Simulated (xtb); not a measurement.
# C2H5OSi (SMILES O=[C]C[SiH3]): GFN1-xTB

What is the vertical doublet–quartet gap of C2H5OSi at GFN1-xTB? 

The results are computed with xtb 6.7.1.

13 further runs of the same task are left out: 13 set aside as unsound or not needed.

### Step 1. The molecule

C2H5OSi has 9 atoms, charge 0, and is taken as a doublet. As SMILES, `O=[C]C[SiH3]`. The coordinates come from a GFN2-xTB relaxation.

Bond lengths: O1–C2 1.196 Å, C2–C3 1.457 Å, C3–Si4 1.927 Å, C3–H5 1.095 Å, C3–H6 1.090 Å, Si4–H7 1.464 Å, Si4–H8 1.459 Å, Si4–H9 1.462 Å. Some angles: O1–C2–C3 133.0°, C2–C3–Si4 109.4°, C2–C3–H5 110.2°, C2–C3–H6 110.9°, Si4–C3–H5 108.4°, Si4–C3–H6 109.3°, C3–Si4–H7 105.8°, C3–Si4–H8 108.9°, C3–Si4–H9 108.4°, H5–C3–H6 108.6°.

### Step 2. Energy and gradient at GFN1-xTB

Input file .CHRG:

```
0
```

Input file .UHF:

```
1
```

Input file mol.xyz:

```xyz
9

O     -1.880180     1.071320     1.203860
C     -1.126890     1.242700     0.291150
C      0.247870     0.828350     0.046080
Si     0.286540    -1.058040    -0.345720
H      0.861380     1.008440     0.934640
H      0.677080     1.379150    -0.790450
H      1.664020    -1.355210    -0.741090
H     -0.096350    -1.796950     0.852970
H     -0.633490    -1.319760    -1.451430
```

On the command line:

```
$ xtb mol.xyz --grad --gfn 1 --parallel 1 | tee run.log
```

Standard output:

```text
* xtb version 6.7.1
[...]
          :  # basis functions                  32          :
[...]
          :  # electrons                        23          :
[...]
          :  Hamiltonian                  GFN1-xTB          :
[...]
          :  net charge                          0          :
          :  unpaired electrons                  1          :
[...]
   *** convergence criteria satisfied after 10 iterations ***
[...]
         ::                     SUMMARY                     ::
         :::::::::::::::::::::::::::::::::::::::::::::::::::::
         :: total energy             -13.386387851262 Eh    ::
         :: gradient norm              0.021773261104 Eh/a0 ::
         :: HOMO-LUMO gap              1.557767916635 eV    ::
         ::.................................................::
         :: SCC energy               -13.516917571790 Eh    ::
         :: -> electrostatic           0.039084327700 Eh    ::
         :: repulsion energy           0.133163086378 Eh    ::
         :: dispersion energy         -0.002633365850 Eh    ::
         :: halogen bond corr.         0.000000000000 Eh    ::
         :: add. restraining           0.000000000000 Eh    ::
         :: total charge              -0.000000000000 e     ::
         :::::::::::::::::::::::::::::::::::::::::::::::::::::
[...]
        12        1.0000           -0.3264013              -8.8818 (HOMO)
        13                         -0.2691544              -7.3241 (LUMO)
[...]
     #   Z sym  total        # sym  WBO       # sym  WBO       # sym  WBO
 ---------------------------------------------------------------------------
     1   8      2.162 --     2      2.007
     2   6      3.258 --     1      2.007     3      1.080     4      0.106
     3   6      3.953 --     2      1.080     4      0.943     6      0.923
                             5      0.890
     4  14      3.997 --     3      0.943     9      0.933     8      0.932
                             7      0.929     2      0.106
     5   1      1.000 --     3      0.890
     6   1      1.023 --     3      0.923
     7   1      0.990 --     4      0.929
     8   1      0.991 --     4      0.932
     9   1      0.991 --     4      0.933
 ---------------------------------------------------------------------------
[...]
          | TOTAL ENERGY              -13.386387851262 Eh   |
          | GRADIENT NORM               0.021773261104 Eh/α |
          | HOMO-LUMO GAP               1.557767916635 eV   |
           -------------------------------------------------
[...]
```

Standard error:

```text
normal termination of xtb
```

Wall time 0.022 s (1 thread of Arm Neoverse V2, shared host).

### Step 3. The quartet at the same level

.CHRG is that of step 2.

Input file .UHF:

```
3
```

Input file struc.tmol:

```
$coord
     -3.553025264999      2.024501391834      2.274965692392  o
     -2.129513472580      2.348362655072      0.550193761185  c
      0.468406414511      1.565354635334      0.087078579823  c
      0.541482123750     -1.999405828899     -0.653316115806  si
      1.627772289230      1.905675413118      1.766213625120  h
      1.279495764462      2.606215784778     -1.493734015210  h
      3.144542065900     -2.560975741354     -1.400457133699  h
     -0.182075112108     -3.395743359646      1.611879692522  h
     -1.197122602689     -2.493984950236     -2.742805189066  h
$end
```

On the command line:

```
$ xtb --grad --gfn 1 --json --parallel 1 -- struc.tmol > out.txt
```

Standard output:

```text
* xtb version 6.7.1
[...]
          :  # basis functions                  32          :
[...]
          :  # electrons                        23          :
[...]
          :  Hamiltonian                  GFN1-xTB          :
[...]
          :  net charge                          0          :
          :  unpaired electrons                  3          :
[...]
   *** convergence criteria satisfied after 15 iterations ***
[...]
         ::                     SUMMARY                     ::
         :::::::::::::::::::::::::::::::::::::::::::::::::::::
         :: total energy             -13.159353368258 Eh    ::
         :: gradient norm              0.164281798862 Eh/a0 ::
         :: HOMO-LUMO gap              0.706033294629 eV    ::
         ::.................................................::
         :: SCC energy               -13.289883088783 Eh    ::
         :: -> electrostatic           0.046043790731 Eh    ::
         :: repulsion energy           0.133163086375 Eh    ::
         :: dispersion energy         -0.002633365850 Eh    ::
         :: halogen bond corr.         0.000000000000 Eh    ::
         :: add. restraining           0.000000000000 Eh    ::
         :: total charge               0.000000000009 e     ::
         :::::::::::::::::::::::::::::::::::::::::::::::::::::
[...]
        13        1.0000           -0.2402922              -6.5387 (HOMO)
        14        0.0000           -0.2143460              -5.8327 (LUMO)
[...]
     #   Z sym  total        # sym  WBO       # sym  WBO       # sym  WBO
 ---------------------------------------------------------------------------
     1   8      2.040 --     2      1.739     4      0.126     3      0.118
     2   6      3.223 --     1      1.739     3      1.018     4      0.354
     3   6      3.668 --     2      1.018     6      0.926     5      0.895
                             4      0.664     1      0.118
     4  14      3.985 --     7      0.906     8      0.895     9      0.890
                             3      0.664     2      0.354     1      0.126
     5   1      1.048 --     3      0.895
     6   1      1.077 --     3      0.926
     7   1      0.982 --     4      0.906
     8   1      0.973 --     4      0.895
     9   1      0.986 --     4      0.890
 ---------------------------------------------------------------------------
[...]
          | TOTAL ENERGY              -13.159353368258 Eh   |
          | GRADIENT NORM               0.164281798862 Eh/α |
          | HOMO-LUMO GAP               0.706033294629 eV   |
           -------------------------------------------------
[...]
```

Standard error:

```text
normal termination of xtb
```

Wall time 0.021 s (1 thread of Arm Neoverse V2, shared host).

### Step 4. Summary of results

Level: GFN1-xTB.

| quantity | value |
| --- | --- |
| doublet: total energy | -13.38639 Eh |
| doublet: dipole moment | 3.57 D |
| doublet: HOMO energy (partly filled) | -8.88 eV |
| doublet: LUMO energy | -7.32 eV |
| doublet: dispersion energy | -6.91 kJ/mol |
| doublet: largest force on an atom | 0.724 eV/Å |
| quartet: total energy | -13.15935 Eh |
| quartet: dipole moment | 4.83 D |
| quartet: HOMO energy (partly filled) | -6.54 eV |
| quartet: LUMO energy | -5.83 eV |
| quartet: dispersion energy | -6.91 kJ/mol |
| quartet: largest force on an atom | 5.705 eV/Å |
| vertical energy of the quartet above the doublet | 6.178 eV |

What this shows: The method runs without spin polarisation, so open shells lack the exchange term that lowers high spin: such gaps come out too high and can have the wrong sign. The largest force (doublet) is 0.72 eV/Å: the shape isn't a stationary point for this species at this level. At this shape the quartet lies 6.18 eV (142 kcal/mol) above the doublet.
